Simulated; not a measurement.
Born–Oppenheimer molecular dynamics of a periodic cell of 27 atoms, Li₃Sc₄Si₄O₁₆ (host LiScSiO4, host structure Pnma, one Li atom removed), cell charge -1. It starts from an unrelaxed structure (largest force component 1.74 eV/Å).

Theory: DFT PBEsol, scalar-relativistic, plane waves, PAW. Settings: accuracy low, cutoff 420 eV, k mesh 1x2x2, fermi-dirac smearing 0.05 eV, no spin polarisation.

| Quantity | Value |
| --- | --- |
| ensemble | NVT, Nosé–Hoover chain |
| time step | 1.5 fs |
| steps asked | 90 |
| set temperature | 500 K |
| thermostat | time constant 50 fs, chain length 3 |
| seed | 694488 |

First frame:

```xyz
27
Lattice="10.3072 0.0000 0.0000 0.0000 5.9006 0.0000 0.0000 0.0000 4.7611" Properties=species:S:1:pos:R:3
Li 0.000 2.950 0.000
Li 5.154 0.000 2.381
Li 5.154 2.950 2.381
Sc 2.820 4.425 0.059
Sc 7.487 1.475 4.702
Sc 2.333 1.475 2.440
Sc 7.974 4.425 2.321
Si 0.913 4.425 2.723
Si 9.395 1.475 2.038
Si 4.241 1.475 0.342
Si 6.066 4.425 4.419
O 1.007 4.425 1.133
O 9.300 1.475 3.628
O 4.146 1.475 3.514
O 6.161 4.425 1.248
O 4.587 4.425 3.780
O 5.720 1.475 0.981
O 0.567 1.475 1.399
O 9.741 4.425 3.362
O 1.722 5.675 3.448
O 8.585 2.725 1.313
O 3.432 0.226 1.067
O 6.875 3.176 3.694
O 8.585 0.226 1.313
O 1.722 3.176 3.448
O 6.875 5.675 3.694
O 3.432 2.725 1.067
```

What does the run give?

All steps were run.

* steps done: 90
* time covered: 135 fs
* mean temperature over the second half: 429 K
* spread of the potential energy over the second half: 6.5 meV per atom
* mean potential energy of the second half above the start: 37.2 meV per atom

The conserved energy stayed within 0.34 meV per atom of its start (net change 0.27 meV per atom), so the integration is sound. The mean temperature of the second half is 14 % below the set value. A run of 0.14 ps of so small a system gives no equilibrium averages. Limits of this set-up: coarse k mesh, low accuracy level, charged cell in a uniform background, uncorrected.

What happens to the structure?

Mean squared displacements from the first frame to the last, about the centre of mass: Li 0.02 Å², Sc 0.01 Å², Si 0.01 Å², O 0.02 Å². Another seed would give other details.

How do temperature and energy run in time?


```tsv
time (fs)	T (K)	potential energy less start (eV)	conserved less start (meV/atom)
0.0	500	0.000	0.00
10.5	394	0.362	0.14
21.0	282	0.761	0.14
31.5	272	0.848	0.15
42.0	328	0.767	0.15
52.5	295	1.004	0.18
63.0	410	0.740	0.14
73.5	403	0.877	0.21
84.0	421	0.890	0.13
94.5	332	1.265	0.30
105.0	497	0.794	0.13
115.5	438	1.097	0.31
126.0	457	1.126	0.23
```

Time of the run: 9 min on 1 thread of Arm Neoverse V1, on a shared host, peak memory 0.64 GiB.
